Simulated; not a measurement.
# Ti3SiO8: the cell at several levels of theory, part 3 of 3

The system is Ti3SiO8 (tetragonal host), a generated structure that needn't be the ground state.

Plane waves.

### Step 4. Relaxing with PBEsol

Start: the result of step 2.

File input.yaml:

```yaml
crystal:
  lattice:
    - [3.6745056079, 0.0, 0.0]
    - [0.0, 5.8924326335, 0.0]
    - [0.0, 0.0, 6.745408179]
  atoms:
    - { symbol: Ti, position: [0.0, 0.0, 0.0718440801] }
    - { symbol: Ti, position: [0.5, 0.2526601923, 0.4119597301] }
    - { symbol: O, position: [0.5, 0.0, 0.5682081926] }
    - { symbol: O, position: [0.5, 0.0, 0.1765784366] }
    - { symbol: O, position: [0.0, 0.2748755404, 0.3140439355] }
    - { symbol: O, position: [0.0, 0.2719842031, 0.9455464147] }
    - { symbol: Si, position: [0.0, 0.5, 0.1021486006] }
    - { symbol: Ti, position: [0.5, 0.7473398077, 0.4119597301] }
    - { symbol: O, position: [0.5, 0.5, 0.5709682141] }
    - { symbol: O, position: [0.5, 0.5, 0.1671523155] }
    - { symbol: O, position: [0.0, 0.7251244596, 0.3140439355] }
    - { symbol: O, position: [0.0, 0.7280157969, 0.9455464147] }
kpoints:
  mp_grid: { grid: [6, 4, 4] }
hamiltonian:
  xc: pbesol
scf:
  occupations: { method: fermi_dirac, width: 0.02 }
relax:
  f_tol: 0.005
  cell: {}
output:
  write_density: true
  write_potential: true
  elf: true
  volumetric_format: npy
```

What it wrote:

```text
Engine: dft, x86_64-unknown-linux-gnu
Pseudopotentials: kind: paw
Pseudopotential: Ti, paw, valence charge 12, recommended cutoff 420 eV (normal), Ti.paw
Pseudopotential: O, paw, valence charge 6, recommended cutoff 420 eV (normal), O.paw
Pseudopotential: Si, paw, valence charge 4, recommended cutoff 420 eV (normal), Si.paw
Functional definition: PBEsol
  exchange = pbesol_x
  correlation = pbesol_c
Crystal: 12 atoms, lattice volume = 146.050 Å³
Basis set: ecut = 420 eV, 2861 PW (Γ), exchange–correlation on 50×80×96 points (8 copies of the dense FFT grid, shifted against one another)
Bands: 56, of which v1, the nominal top of the filled ones, is band 44 counted from 1 (43 counted from 0)
Symmetry: 4 space group operations
Space group: Pmm2 (ITA 25), of the structure as read, at distance tolerance 5.3e-5 Å
k-points: 36 of 96 (time reversal used)
Non-local potential: Ti, projectors of the file, l = 0: 3, l = 1: 2, l = 2: 3, l = 3: 1
Non-local potential: O, projectors of the file, l = 0: 2, l = 1: 2, l = 2: 1
Non-local potential: Si, projectors of the file, l = 0: 2, l = 1: 2, l = 2: 2
PAW form: soft (Blöchl's): semilocal exchange-correlation on the pseudo side does not see the compensation charge
PAW frozen core: Ti, regenerated for the run's functional, and the local potential with it (the file was generated under x = pbe(κ = 0.804, μ = 0.2195149727645171), c = pbe(β = 0.06672455060314922))
PAW frozen core: O, regenerated for the run's functional, and the local potential with it (the file was generated under x = pbe(κ = 0.804, μ = 0.2195149727645171), c = pbe(β = 0.06672455060314922))
PAW frozen core: Si, regenerated for the run's functional, and the local potential with it (the file was generated under x = pbe(κ = 0.804, μ = 0.2195149727645171), c = pbe(β = 0.06672455060314922))
PAW one-centre angular grid: Ti, 590 points (default); XC on 64 Gauss nodes
PAW one-centre angular grid: O, 110 points (default); XC on 64 Gauss nodes
PAW one-centre angular grid: Si, 110 points (default); XC on 64 Gauss nodes
Initial density: superposition of atomic densities (neutral atoms: chi_scale 0, normalization atom), corrected by the library's trained network
Initial wavefunctions: pseudopotential atomic-orbital guess
Functional: x = pbesol(κ = 0.804, μ = 0.12345679012345678), c = pbesol(β = 0.046)
SCF iter   1: F=—  HF=-12544.501401 eV  |F-HF|=—  |Δ(HF+E_count)|=         —  Δρ=1.72e-2  dr2=3.81e-1  ethr=1.77e-3  ⟨swp⟩=7.0  Hψ=7897  notcnv=0  defer=2
preconditioner: auto → Resta (q_TF=auto, 2.507 Å⁻¹)  ε∞=6.6  [insulator: Δε(μ)=2.768 eV  Ē_g=10.372 eV  σ=0.020 eV  W_gap=1.00  n_scr=38 (ndim 8)  ℏωp=24.6 eV  f_vac=0.178  D(μ)=0.00/eV (n_scr^D=0)  ε∞_Penn≈6.6]
SCF iter   2: F=—  HF=-12544.441470 eV  |F-HF|=—  |Δ(HF+E_count)|=   5.99e-2  Δρ=8.26e-3  dr2=1.08e-1  ethr=4.32e-4  ⟨swp⟩=2.0  Hψ=3531  notcnv=0  defer=135
SCF iter   3: F=—  HF=-12544.424923 eV  |F-HF|=—  |Δ(HF+E_count)|=   1.65e-2  Δρ=2.60e-3  dr2=7.21e-3  ethr=1.23e-4  ⟨swp⟩=2.0  Hψ=2988  notcnv=0  defer=135
SCF iter   4: F=—  HF=-12544.424329 eV  |F-HF|=—  |Δ(HF+E_count)|=   5.94e-4  Δρ=9.78e-4  dr2=1.37e-3  ethr=8.19e-6  ⟨swp⟩=2.0  Hψ=3161  notcnv=0  defer=135
SCF iter   5: F=—  HF=-12544.424560 eV  |F-HF|=—  |Δ(HF+E_count)|=   2.31e-4  Δρ=4.05e-4  dr2=2.62e-4  ethr=1.56e-6  ⟨swp⟩=2.0  Hψ=2754  notcnv=0  defer=135
SCF iter   6: F=—  HF=-12544.423667 eV  |F-HF|=—  |Δ(HF+E_count)|=   8.93e-4  Δρ=3.14e-4  dr2=1.43e-4  ethr=2.98e-7  ⟨swp⟩=2.0  Hψ=2812  notcnv=0  defer=135
SCF iter   7: F=—  HF=-12544.423912 eV  |F-HF|=—  |Δ(HF+E_count)|=   2.45e-4  Δρ=8.24e-5  dr2=1.35e-5  ethr=1.62e-7  ⟨swp⟩=2.0  Hψ=2701  notcnv=0  defer=135
SCF iter   8: F=—  HF=-12544.423829 eV  |F-HF|=—  |Δ(HF+E_count)|=   8.30e-5  Δρ=6.34e-5  dr2=6.56e-6  ethr=1.54e-8  ⟨swp⟩=2.0  Hψ=3258  notcnv=0  defer=135
SCF iter   9: F=—  HF=-12544.423829 eV  |F-HF|=—  |Δ(HF+E_count)|=   6.05e-7  Δρ=2.22e-5  dr2=9.15e-7  ethr=7.45e-9  ⟨swp⟩=2.0  Hψ=2841  notcnv=0  defer=135
SCF iter  10: F=—  HF=-12544.423829 eV  |F-HF|=—  |Δ(HF+E_count)|=   7.77e-8  Δρ=9.62e-6  dr2=1.52e-7  ethr=1.04e-9  ⟨swp⟩=2.0  Hψ=3145  notcnv=0  defer=135
SCF iter  11: F=-12544.423829 eV  HF=-12544.423829 eV  |F-HF|=3.28e-8  |Δ(HF+E_count)|=   6.66e-8  Δρ=6.81e-6  dr2=7.47e-8  ethr=1.14e-10  ⟨swp⟩=11.0  Hψ=18243  notcnv=0
SCF 1 converged in 11 iterations: F = -12544.423829 eV  dr2 = 7.47e-8
relax step   1: F+E_penalty+E_count = -12544.42382862 eV  Δ(F+E_penalty+E_count) = +0.000e0 eV  max|allowed force component| = 3.666e-1 eV/Å  Δτ_max = 0.0000 Å  P = -4.988 GPa  Ω = 146.050 Å³  (11 SCF iters, dr2 threshold 1.00e-7 eV, accepted)
[... from here on, the SCF cycles and remarks between the steps are left out ...]
relax step   2: F+E_penalty+E_count = -12544.50194847 eV  Δ(F+E_penalty+E_count) = -7.812e-2 eV  max|allowed force component| = 1.427e-1 eV/Å  Δτ_max = 0.0340 Å  P = -1.648 GPa  Ω = 141.503 Å³  energy of the carried Pulay correction = +2.016e-2 eV  (8 SCF iters, dr2 threshold 1.20e-6 eV, accepted)
relax step   3: F+E_penalty+E_count = -12544.52358768 eV  Δ(F+E_penalty+E_count) = -2.164e-2 eV  max|allowed force component| = 6.564e-2 eV/Å  Δτ_max = 0.0290 Å  P = +0.182 GPa  Ω = 138.540 Å³  energy of the carried Pulay correction = +3.364e-2 eV  (8 SCF iters, dr2 threshold 1.20e-6 eV, accepted)
relax step   4: F+E_penalty+E_count = -12544.52558727 eV  Δ(F+E_penalty+E_count) = -2.000e-3 eV  max|allowed force component| = 6.071e-2 eV/Å  Δτ_max = 0.0068 Å  P = +0.108 GPa  Ω = 138.226 Å³  energy of the carried Pulay correction = +3.509e-2 eV  (7 SCF iters, dr2 threshold 2.69e-7 eV, accepted)
relax step   5: F+E_penalty+E_count = -12544.52905951 eV  Δ(F+E_penalty+E_count) = -3.472e-3 eV  max|allowed force component| = 1.120e-2 eV/Å  Δτ_max = 0.0128 Å  P = +0.008 GPa  Ω = 137.557 Å³  energy of the carried Pulay correction = +3.818e-2 eV  (8 SCF iters, dr2 threshold 2.30e-7 eV, accepted)
relax step   6: F+E_penalty+E_count = -12544.52931778 eV  Δ(F+E_penalty+E_count) = -2.583e-4 eV  max|allowed force component| = 7.358e-3 eV/Å  Δτ_max = 0.0011 Å  P = +0.001 GPa  Ω = 137.504 Å³  energy of the carried Pulay correction = +3.842e-2 eV  (7 SCF iters, dr2 threshold 7.84e-9 eV, accepted)
relax step   7: F+E_penalty+E_count = -12544.52924355 eV  Δ(F+E_penalty+E_count) = +7.423e-5 eV  max|allowed force component| = 7.805e-4 eV/Å  Δτ_max = 0.0005 Å  P = -0.005 GPa  Ω = 137.521 Å³  energy of the carried Pulay correction = +3.835e-2 eV  (6 SCF iters, dr2 threshold 3.38e-9 eV, accepted)
relax step   8: F+E_penalty+E_count = -12544.50396099 eV  Δ(F+E_penalty+E_count) = +2.528e-2 eV  max|allowed force component| = 1.998e-3 eV/Å  Δτ_max = 0.0000 Å  P = -0.373 GPa  Ω = 137.521 Å³  stress off target by 4.91e-1 GPa  SCF on the basis re-selected at this cell (its energy is not comparable with the rows above)  (8 SCF iters)
relax step   9: F+E_penalty+E_count = -12544.53045608 eV  Δ(F+E_penalty+E_count) = -2.650e-2 eV  max|allowed force component| = 5.704e-2 eV/Å  Δτ_max = 0.0827 Å  P = +0.585 GPa  Ω = 132.355 Å³  energy of the carried Pulay correction = +2.238e-2 eV  (9 SCF iters, dr2 threshold 6.02e-7 eV, accepted)
relax step  10: F+E_penalty+E_count = -12544.52788685 eV  Δ(F+E_penalty+E_count) = +2.569e-3 eV  max|allowed force component| = 5.795e-2 eV/Å  Δτ_max = 0.0088 Å  P = -0.087 GPa  Ω = 133.269 Å³  energy of the carried Pulay correction = +1.864e-2 eV  (7 SCF iters, dr2 threshold 1.07e-6 eV, accepted)
relax step  11: F+E_penalty+E_count = -12544.52566864 eV  Δ(F+E_penalty+E_count) = +2.218e-3 eV  max|allowed force component| = 9.391e-3 eV/Å  Δτ_max = 0.0129 Å  P = +0.018 GPa  Ω = 133.874 Å³  energy of the carried Pulay correction = +1.610e-2 eV  (7 SCF iters, dr2 threshold 2.10e-7 eV, accepted)
relax step  12: F+E_penalty+E_count = -12544.52585825 eV  Δ(F+E_penalty+E_count) = -1.896e-4 eV  max|allowed force component| = 1.169e-2 eV/Å  Δτ_max = 0.0014 Å  P = -0.007 GPa  Ω = 133.831 Å³  energy of the carried Pulay correction = +1.629e-2 eV  (6 SCF iters, dr2 threshold 5.51e-9 eV, accepted)
relax step  13: F+E_penalty+E_count = -12544.52584684 eV  Δ(F+E_penalty+E_count) = +1.141e-5 eV  max|allowed force component| = 3.009e-3 eV/Å  Δτ_max = 0.0004 Å  P = -0.001 GPa  Ω = 133.834 Å³  energy of the carried Pulay correction = +1.627e-2 eV  (5 SCF iters, dr2 threshold 8.54e-9 eV, accepted)
relax step  14: F+E_penalty+E_count = -12544.51219567 eV  Δ(F+E_penalty+E_count) = +1.365e-2 eV  max|allowed force component| = 3.534e-3 eV/Å  Δτ_max = 0.0000 Å  P = -0.105 GPa  Ω = 133.834 Å³  stress off target by 2.45e-1 GPa  SCF on the basis re-selected at this cell (its energy is not comparable with the rows above)  (8 SCF iters)
relax step  15: F+E_penalty+E_count = -12544.52049458 eV  Δ(F+E_penalty+E_count) = -8.299e-3 eV  max|allowed force component| = 1.505e-2 eV/Å  Δτ_max = 0.0284 Å  P = -0.006 GPa  Ω = 132.256 Å³  energy of the carried Pulay correction = +7.288e-3 eV  (8 SCF iters, dr2 threshold 1.50e-7 eV, accepted)
relax step  16: F+E_penalty+E_count = -12544.51947768 eV  Δ(F+E_penalty+E_count) = +1.017e-3 eV  max|allowed force component| = 5.880e-3 eV/Å  Δτ_max = 0.0044 Å  P = -0.007 GPa  Ω = 132.494 Å³  energy of the carried Pulay correction = +6.225e-3 eV  (8 SCF iters, dr2 threshold 1.42e-8 eV, accepted)
relax step  17: F+E_penalty+E_count = -12544.51948875 eV  Δ(F+E_penalty+E_count) = -1.107e-5 eV  max|allowed force component| = 2.894e-3 eV/Å  Δτ_max = 0.0003 Å  P = +0.002 GPa  Ω = 132.492 Å³  energy of the carried Pulay correction = +6.233e-3 eV  (5 SCF iters, dr2 threshold 2.16e-9 eV, accepted)
relax step  18: F+E_penalty+E_count = -12544.51390176 eV  Δ(F+E_penalty+E_count) = +5.587e-3 eV  max|allowed force component| = 3.217e-3 eV/Å  Δτ_max = 0.0000 Å  P = -0.025 GPa  Ω = 132.492 Å³  stress off target by 9.58e-2 GPa  SCF on the basis re-selected at this cell (its energy is not comparable with the rows above)  (7 SCF iters)
relax step  19: F+E_penalty+E_count = -12544.51593432 eV  Δ(F+E_penalty+E_count) = -2.033e-3 eV  max|allowed force component| = 2.002e-3 eV/Å  Δτ_max = 0.0073 Å  P = -0.015 GPa  Ω = 132.098 Å³  energy of the carried Pulay correction = +1.880e-3 eV  (8 SCF iters, dr2 threshold 2.29e-8 eV, accepted)
relax step  20: F+E_penalty+E_count = -12544.51431375 eV  Δ(F+E_penalty+E_count) = +1.621e-3 eV  max|allowed force component| = 2.103e-3 eV/Å  Δτ_max = 0.0000 Å  P = -0.020 GPa  Ω = 132.098 Å³  stress off target by 4.66e-2 GPa  SCF on the basis re-selected at this cell (its energy is not comparable with the rows above)  (6 SCF iters)
basis re-selected at this cell: Δ(F+E_penalty+E_count) = +1.621e-3 eV, ΔP = -0.005 GPa vs the last step (what re-selecting the basis moved, of the pressure what is left beyond the Pulay correction that the steps carried, after the strain that the cell walked since its last selection, with what the two solves' SCF thresholds leave and, on support functions, any second-order correction that the steps lacked; it is no measure of the basis error at this ecutwfc). This SCF's stress stands 4.66e-2 GPa from its target on what of the cell is left free (relax.cell.stress_tol is 5.00e-2 GPa) and its largest allowed force component is 2.10e-3 eV/Å (relax.f_tol is 5.00e-3 eV/Å): within both
SCF converged after 6 iterations
Free energy (F): -12544.514314 eV
Harris-Foulkes:  -12544.514314 eV  (|F-HF|=7.28e-12)
Internal energy: -12544.514314 eV  (E = F + TS)
E sigma→0 (E₀):  -12544.514314 eV
Fermi energy:    8.170490 eV
--- Per-component energies (eV) ---
  E_band       = -712.189093
  E_kinetic    = 2271.434697
  E_local      = -6899.954265  (includes V_loc(G=0)·N_el)
  E_nonlocal   = 422.030564
  E_hartree    = 2726.005947
  E_xc         = -932.920714
  E_vxc        = -1166.518500  (∫ρ·V_xc dr)
  E_paw        = -4780.017546  (= ΣΔE_a)
  E_vpaw       = -791.213098  (= ΣTr[D̂ρ^β])
  E_aug_tail   = 0.019983  (compensation charges beyond the density's cutoff)
  E_ewald      = -5351.844996
  E_core_change = 0.732017  (= ΣΔE_core)
  E_smearing   = -0.000000  (= −TS)
  E_closure    = 0.000000  (closes the sum)
  Σ components = -12544.514314   (vs F -12544.514314, Δ=0.00e0)
--- Forces (eV/Å), atoms counted from 1 ---
  atom   1  Ti     0.00000000    -0.00000000    -0.00137539
  atom   2  Ti    -0.00000000    -0.00050918     0.00132905
  atom   3  O     -0.00000000    -0.00000000    -0.00180115
  atom   4  O     -0.00000000     0.00000000    -0.00102186
  atom   5  O      0.00000000     0.00049778     0.00093956
  atom   6  O      0.00000000     0.00135799     0.00086599
  atom   7  Si     0.00000000    -0.00000000    -0.00210269
  atom   8  Ti    -0.00000000     0.00050918     0.00132905
  atom   9  O     -0.00000000     0.00000000    -0.00030727
  atom  10  O      0.00000000    -0.00000000     0.00034423
  atom  11  O     -0.00000000    -0.00049778     0.00093956
  atom  12  O     -0.00000000    -0.00135799     0.00086599
  max |Σ_I F_I| component: 5.08e-6 eV/Å
--- Stress (GPa, compression-positive) ---
       -0.009617      -0.000000      -0.000000
       -0.000000      -0.003995      -0.000000
       -0.000000      -0.000000      -0.046602
  P = ⅓ Tr σ = -0.0201 GPa (-0.201 kbar)
--- Band table (eV; the first three rows and the last of 36) ---
  k-point 0: bands = ["-48.9893", "-48.9367", "-48.7989", "-25.7965", "-25.4732", "-25.3931", "-25.3518", "-25.3481", "-25.2605", "-25.2480", "-25.2045", "-25.1685", "-12.2559", "-10.5873", "-10.2385", "-9.9511", "-9.5730", "-9.2856", "-9.1242", "-8.9858", "0.6825", "1.1626", "1.4844", "2.0421", "2.3788", "2.8751", "3.0539", "3.2337", "3.3768", "3.6791", "4.4214", "4.4808", "4.5172", "4.7845", "5.0889", "5.1184", "5.3701", "5.5116", "5.6620", "5.7061", "5.9549", "6.1408", "6.4677", "6.6304", "9.9120", "10.2904", "10.6834", "10.8066", "10.9473", "11.0653", "11.3491", "11.7796", "12.1668", "12.3642", "12.4730", "12.5114"]
[... 3 lines left out ...]
--- Relaxed structure (16 steps of the walk, 16 accepted, 4 SCFs on fresh bases) ---
  F+E_penalty+E_count = -12544.51431375 eV   max|allowed force component| = 2.103e-3 eV/Å   (the final SCF, on the basis selected at the relaxed cell)
  cell:  # Å, volume = 132.0980 Å³
    - [3.6418656275589605, 0.0, 0.0]
    - [0.0, 5.849602815522268, 0.0]
    - [0.0, 0.0, 6.200772531504736]
  atoms:
    - { symbol: Ti, position: [3.5616139518247166e-35, -1.8783239225396213e-20, 0.05794091181189409] }
    - { symbol: Ti, position: [0.5, 0.2523512786429765, 0.42418314621733283] }
    - { symbol: O, position: [0.5, -1.8783239225396213e-20, 0.5943189211806597] }
    - { symbol: O, position: [0.5, -1.8783239225396213e-20, 0.17209088163327155] }
    - { symbol: O, position: [2.906447600926181e-35, 0.274728918261378, 0.3180535192464553] }
    - { symbol: O, position: [-1.7403709276928392e-34, 0.27210723575088497, 0.9216443881709634] }
    - { symbol: Si, position: [3.5616139518247166e-35, 0.5000000000000001, 0.09215613777523356] }
    - { symbol: Ti, position: [0.5, 0.7476487213570236, 0.42418314621733283] }
    - { symbol: O, position: [0.5, 0.5000000000000001, 0.5947223504247539] }
    - { symbol: O, position: [0.5, 0.5000000000000001, 0.1610086900046848] }
    - { symbol: O, position: [3.5718509260575065e-35, 0.725271081738622, 0.3180535192464553] }
    - { symbol: O, position: [-1.7403709276928392e-34, 0.727892764249115, 0.9216443881709634] }
```

Run time: 36 s. Hardware: 1 × NVIDIA H100 80GB HBM3 with 2 threads of AMD EPYC 7R13 (Zen 3), shared host; peak host memory 1.2 GiB.

The path of the relaxation:

```csv
step,energy change (meV/atom),largest force (eV/Å),pressure (GPa),volume (Å³/atom)
1,0.0,0.3666,-4.99,12.171
2,-6.5,0.1427,-1.65,11.792
3,-8.3,0.0656,0.18,11.545
4,-8.5,0.0607,0.11,11.519
5,-8.8,0.0112,0.01,11.463
6,-8.8,0.0074,0.00,11.459
7,-8.8,0.0008,0.00,11.460
8,-6.7,0.0020,-0.37,11.460
9,-8.9,0.0570,0.58,11.030
10,-8.7,0.0580,-0.09,11.106
11,-8.5,0.0094,0.02,11.156
12,-8.5,0.0117,-0.01,11.153
13,-8.5,0.0030,0.00,11.153
14,-7.4,0.0035,-0.10,11.153
15,-8.1,0.0151,-0.01,11.021
16,-8.0,0.0059,-0.01,11.041
17,-8.0,0.0029,0.00,11.041
18,-7.5,0.0032,-0.02,11.041
19,-7.7,0.0020,-0.01,11.008
20,-7.5,0.0021,-0.02,11.008
```

Steps 8, 14, 18, 20 solve the same cell on a plane-wave basis chosen anew, so the energy can jump there without a move.

The table lists every geometry solved, with passes on a fresh basis, whose energies don't compare exactly with the rows above.

|  | before | after | change |
| --- | --- | --- | --- |
| a (Å) | 3.675 | 3.642 | -0.89 % |
| b (Å) | 5.892 | 5.850 | -0.73 % |
| c (Å) | 6.745 | 6.201 | -8.07 % |
| volume (Å³/atom) | 12.171 | 11.008 | -9.55 % |
| shortest distance (Å) | 1.709 | 1.701 | -0.45 % |
| space group | Pmm2 | Pmm2 | same |

Density in a lattice plane of the grid's cell (edges 5.85 and 6.20 Å, at 0.000 of the third edge), which holds Ti and O and Si.

Ten even steps from ' ' (0.02 e/Å³) to '@' (9.94 e/Å³):
```
::......::++**++::          ::++**++::......
        ::++##++::          ::++##++::      
        ..::--::..          ..::--::..      
                                            
                                            
                                            
                                            
                                            
                                            
                                            
                                            
          ::::::..          ..::::::        
        ::++**++::          ::++**++::      
        ::++##++::          ::++##++::      
        ..--==--..          ..--==--..      
            ....              ....          
----..                                  ..--
%%##--                                  --##
@@%%==..                              ..==%%
##**::....::--::..          ..::--::....::**
```
Columns run along the first of these edges and rows up along the second, over one cell in 22 and 20 even steps from the bottom left corner. Atoms in the plane (fractional): Ti at (1.00, 0.06), O at (0.27, 0.32), O at (0.27, 0.92), Si at (0.50, 0.09), O at (0.73, 0.32), O at (0.73, 0.92).

ELF in the same plane.

Values, 12 rows by 12 columns:
```
0.29 0.17 0.81 0.41 0.69 0.70 0.15 0.70 0.69 0.41 0.81 0.17
0.02 0.26 0.77 0.85 0.85 0.51 0.05 0.51 0.85 0.85 0.77 0.26
0.01 0.05 0.37 0.64 0.56 0.12 0.01 0.12 0.56 0.64 0.37 0.05
0.01 0.01 0.02 0.03 0.02 0.01 0.00 0.01 0.02 0.03 0.02 0.01
0.01 0.01 0.02 0.04 0.03 0.01 0.01 0.01 0.03 0.04 0.02 0.01
0.01 0.03 0.21 0.49 0.41 0.07 0.01 0.07 0.41 0.49 0.21 0.03
0.02 0.19 0.69 0.82 0.82 0.45 0.03 0.45 0.82 0.82 0.69 0.19
0.04 0.39 0.81 0.44 0.69 0.65 0.07 0.65 0.69 0.44 0.81 0.39
0.03 0.20 0.82 0.77 0.83 0.70 0.22 0.70 0.83 0.77 0.82 0.20
0.56 0.38 0.15 0.40 0.49 0.41 0.10 0.41 0.49 0.40 0.15 0.38
0.08 0.63 0.11 0.33 0.45 0.22 0.39 0.22 0.45 0.33 0.11 0.63
0.44 0.49 0.53 0.76 0.82 0.75 0.12 0.75 0.82 0.76 0.53 0.49
```
Columns run along the first of these edges and rows up along the second, over one cell in 12 and 12 even steps from the bottom left corner. Atoms in the plane (fractional): Ti at (1.00, 0.06), O at (0.27, 0.32), O at (0.27, 0.92), Si at (0.50, 0.09), O at (0.73, 0.32), O at (0.73, 0.92).

Both are smooth fields of the valence electrons: close to the nuclei they are not physical.

Maxima of ELF outside the ion cores: 0.87 beside O, off the lines to its neighbours, 0.7 Å from O; 0.85 on the O–Si line, 0.7 Å from O; 0.84 in the shell around O, 0.6 Å from O.

### Step 5. All levels compared

The summary covers parts 1 to 3.

```
 level  a (Å)  b (Å)  c (Å)  volume (Å³/atom)  space group  SCF geometries
   PBE  3.675  5.892  6.745            12.171         Pmm2              55
r2SCAN  3.639  5.878  6.048            10.780         Pmm2              11
PBEsol  3.642  5.850  6.201            11.008         Pmm2              20
```

The first relaxation changed the volume by +35.9 % from the start. r2SCAN gives the smallest cell and PBE the largest; they differ by 12.9 % in volume, a mean of 4.1 % in length. The meshes differ: PBE 8×4×6, r2SCAN 6×4×4, PBEsol 6×4×4.
